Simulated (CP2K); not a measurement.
# C3H8Si (SMILES CC(C)[SiH]) at PM6

Aim: the vertical ionisation energy of C3H8Si at PM6, from 2 runs. 

The calculation is run with CP2K 2026.2.

2 further runs of the same task are left out: 2 set aside as unsound or not needed. Runs told in other sessions of the task aren't counted.

## 1. The molecule

The species is C3H8Si (12 atoms), meant as a singlet with charge 0. SMILES: `CC(C)[SiH]`. The coordinates come from a PBE0-D4/def2-TZVP relaxation. This is one conformer, not always the lowest.

Bond lengths: C1–C2 1.513 Å, C2–C3 1.532 Å, C2–Si4 1.900 Å, C1–H5 1.093 Å, C1–H6 1.093 Å, C1–H7 1.096 Å, C2–H8 1.091 Å, C3–H9 1.089 Å, C3–H10 1.146 Å, C3–H11 1.090 Å, Si4–H12 1.529 Å. Some angles: C1–C2–C3 114.4°, C1–C2–Si4 122.7°, C3–C2–Si4 84.0°, C1–C2–H8 111.2°, C3–C2–H8 110.2°, Si4–C2–H8 111.4°, C2–C1–H5 111.1°, C2–C1–H6 110.7°, C2–C1–H7 112.0°, C2–C3–H9 112.0°.

## 2. A single-point energy at PM6

Contents of run.inp:

```
&FORCE_EVAL
  METHOD QS
  &DFT
    ! Quickstep
    &QS
      METHOD PM6
      EPS_DEFAULT 1.0E-10
      &SE
        &COULOMB
          CUTOFF [angstrom] 50
          RC_RANGE [angstrom] 0
        &END
        &EXCHANGE
          CUTOFF [angstrom] 50
          RC_RANGE [angstrom] 0
        &END
      &END
    &END
    ! no periodic images
    &POISSON
      PERIODIC NONE
      POISSON_SOLVER ANALYTIC
    &END
    &SCF
      SCF_GUESS ATOMIC
      EPS_SCF 1.0E-06
      MAX_SCF 150
      ADDED_MOS 2
      &DIAGONALIZATION
        ALGORITHM STANDARD
      &END
      &MIXING
        METHOD DIRECT_P_MIXING
        ALPHA 0.4
      &END
    &END
    &PRINT
      &MOMENTS
        PERIODIC F
        REFERENCE COM
        MAX_MOMENT 1
      &END
      &MO ON
        ENERGIES T
        OCCUPATION_NUMBERS T
        NDIGITS 6
        &EACH
          QS_SCF 0
        &END
        ADD_LAST NUMERIC
      &END
      &HIRSHFELD OFF
      &END
    &END
  &END
  ! atoms, cell and kinds
  &SUBSYS
    ! box in angstrom
    &CELL
      ABC 19.7 19 19.7
      PERIODIC NONE
    &END
    &COORD
      SCALED T
      C    0.48886041   0.54791579   0.45310406
      C    0.50666244   0.47721579   0.48369289
      C    0.54180457   0.48136316   0.55294670
      Si   0.44236802   0.42093158   0.53078934
      H    0.45906345   0.54162632   0.40672335
      H    0.45853046   0.57906842   0.48855584
      H    0.53420558   0.57841053   0.43992640
      H    0.53694670   0.44573684   0.44865736
      H    0.53979949   0.53417368   0.57431218
      H    0.51615990   0.44697368   0.59327665
      H    0.59345939   0.46083684   0.55317005
      H    0.40654061   0.48498947   0.56121574
    &END
  &END
&END

&GLOBAL
  PROJECT_NAME run
  RUN_TYPE ENERGY
  PRINT_LEVEL MEDIUM
&END
```

Started as:

```bash
$ OMP_NUM_THREADS=1 cp2k.psmp -i run.inp > run.out 2>&1
```

Output, cut to the lines that bear on the results:

```text
CP2K| version string:                                       CP2K version 2026.2
[...]
 GLOBAL| Method name                                                        CP2K
[...]
 GLOBAL| Run type                                                         ENERGY
[...]
                             - Atoms:                                         12
[...]
                             - Spherical basis functions:                     29
[...]
 Number of electrons:                                                         24
[...]
     1 P_Mix/Diag. 0.40E+00    0.0     0.85055930       -13.2329093663 -1.32E+01
[...]
    17 DIIS/Diag.  0.34E-06    0.0     0.00000081       -20.0933314983 -2.17E-11
  *** SCF run converged in    17 steps ***
  Core-core repulsion energy [eV]:                           1514.24754607200043
  Core Hamiltonian energy [eV]:                              -854.70429147447112
  Two-electron integral energy [eV]:                        -2412.62122191042226
  Electronic energy [eV]:                                   -2061.01490242968202
  Total energy [eV]:                                         -546.76735635768193
  Atomic reference energy [eV]:                               549.01523098570351
  Heat of formation [kcal/mol]:                                51.83722448665814
[...]
 SE_DIPOLE| Moment [Debye]         -0.98642877      -1.31831165      -0.60878722
 SE_DIPOLE| Derivative [a.u.]       0.00000000       0.00000000       0.00000000
 ENERGY| Total FORCE_EVAL ( QS ) energy [hartree]            -20.093331498314964
[...]
```

It took 0.28 s on 1 thread of Arm Neoverse V1, shared host.

## 3. The doublet cation, same level

Contents of job.inp:

```
&GLOBAL
  PROJECT_NAME job
  RUN_TYPE ENERGY
  PRINT_LEVEL MEDIUM
&END GLOBAL
&FORCE_EVAL
  METHOD Quickstep
  &DFT
    CHARGE 1
    MULTIPLICITY 2
    LSD T
    &QS
      METHOD PM6
      EPS_DEFAULT 1.0E-10
      &SE
        &COULOMB
          CUTOFF [angstrom] 50
          RC_RANGE [angstrom] 0
        &END COULOMB
        &EXCHANGE
          CUTOFF [angstrom] 50
          RC_RANGE [angstrom] 0
        &END EXCHANGE
      &END SE
    &END QS
    &POISSON
      PERIODIC NONE
      POISSON_SOLVER ANALYTIC
    &END POISSON
    &SCF
      SCF_GUESS ATOMIC
      EPS_SCF 1.0E-06
      MAX_SCF 150
      ADDED_MOS 2
      &DIAGONALIZATION
        ALGORITHM STANDARD
      &END DIAGONALIZATION
      &MIXING
        METHOD DIRECT_P_MIXING
        ALPHA 0.4
      &END MIXING
    &END SCF
    &PRINT
      &MOMENTS
        PERIODIC F
        REFERENCE COM
        MAX_MOMENT 1
      &END MOMENTS
      &MO ON
        ENERGIES T
        OCCUPATION_NUMBERS T
        NDIGITS 6
        &EACH
          QS_SCF 0
        &END EACH
        ADD_LAST NUMERIC
      &END MO
      &HIRSHFELD OFF
      &END HIRSHFELD
    &END PRINT
  &END DFT
  &SUBSYS
    &CELL
      ABC 19.7 19 19.7
      PERIODIC NONE
    &END CELL
    &COORD
      SCALED T
      C    0.48886041   0.54791579   0.45310406
      C    0.50666244   0.47721579   0.48369289
      C    0.54180457   0.48136316   0.55294670
      Si   0.44236802   0.42093158   0.53078934
      H    0.45906345   0.54162632   0.40672335
      H    0.45853046   0.57906842   0.48855584
      H    0.53420558   0.57841053   0.43992640
      H    0.53694670   0.44573684   0.44865736
      H    0.53979949   0.53417368   0.57431218
      H    0.51615990   0.44697368   0.59327665
      H    0.59345939   0.46083684   0.55317005
      H    0.40654061   0.48498947   0.56121574
    &END COORD
  &END SUBSYS
&END FORCE_EVAL
```

Started as:

```bash
$ OMP_NUM_THREADS=1 cp2k.psmp -i job.inp -o job.out
```

Output, cut to the lines that bear on the results:

```text
CP2K| version string:                                       CP2K version 2026.2
[...]
 GLOBAL| Method name                                                        CP2K
[...]
 GLOBAL| Run type                                                         ENERGY
[...]
                             - Atoms:                                         12
[...]
                             - Spherical basis functions:                     29
[...]
 Number of electrons:                                                         12
[...]
     1 P_Mix/Diag. 0.40E+00    0.0     0.46766995       -12.9492275807 -1.29E+01
[...]
    19 DIIS/Diag.  0.27E-06    0.0     0.00000044       -19.8188814188 -5.10E-12
  *** SCF run converged in    19 steps ***
  Core-core repulsion energy [eV]:                           1514.24754607200043
  Core Hamiltonian energy [eV]:                              -834.76306306107040
  Two-electron integral energy [eV]:                        -2437.56734580971579
  Electronic energy [eV]:                                   -2053.54673596592829
  Total energy [eV]:                                         -539.29918989392797
  Atomic reference energy [eV]:                               549.01523098570351
  Heat of formation [kcal/mol]:                               224.05724808560126
[...]
 SE_DIPOLE| Moment [Debye]          2.17601920       3.77485559      -2.19029512
 SE_DIPOLE| Derivative [a.u.]       0.00000000       0.00000000       0.00000000
 ENERGY| Total FORCE_EVAL ( QS ) energy [hartree]            -19.818881418777586
[...]
```

Run time: 0.3 s. Hardware: 1 thread of Arm Neoverse V1, shared host.

## 4. Results

At PM6:

| quantity | value |
| --- | --- |
| singlet C3H8Si: total energy | -20.09333 Eh |
| singlet C3H8Si: dipole moment | 1.76 D |
| singlet C3H8Si: HOMO energy | -7.60 eV |
| singlet C3H8Si: LUMO energy | -1.24 eV |
| singlet C3H8Si: HOMO–LUMO gap | 6.36 eV |
| singlet C3H8Si: heat of formation | 51.8 kcal/mol |
| doublet cation: total energy | -19.81888 Eh |
| doublet cation: HOMO energy (highest over α and β) | -13.15 eV |
| doublet cation: LUMO energy (lowest over α and β) | -7.33 eV |
| doublet cation: heat of formation | 224.1 kcal/mol |
| vertical ionisation energy (to the doublet cation) | 7.468 eV |

**Reading.** Removing an electron at fixed nuclei costs 7.47 eV (172 kcal/mol).
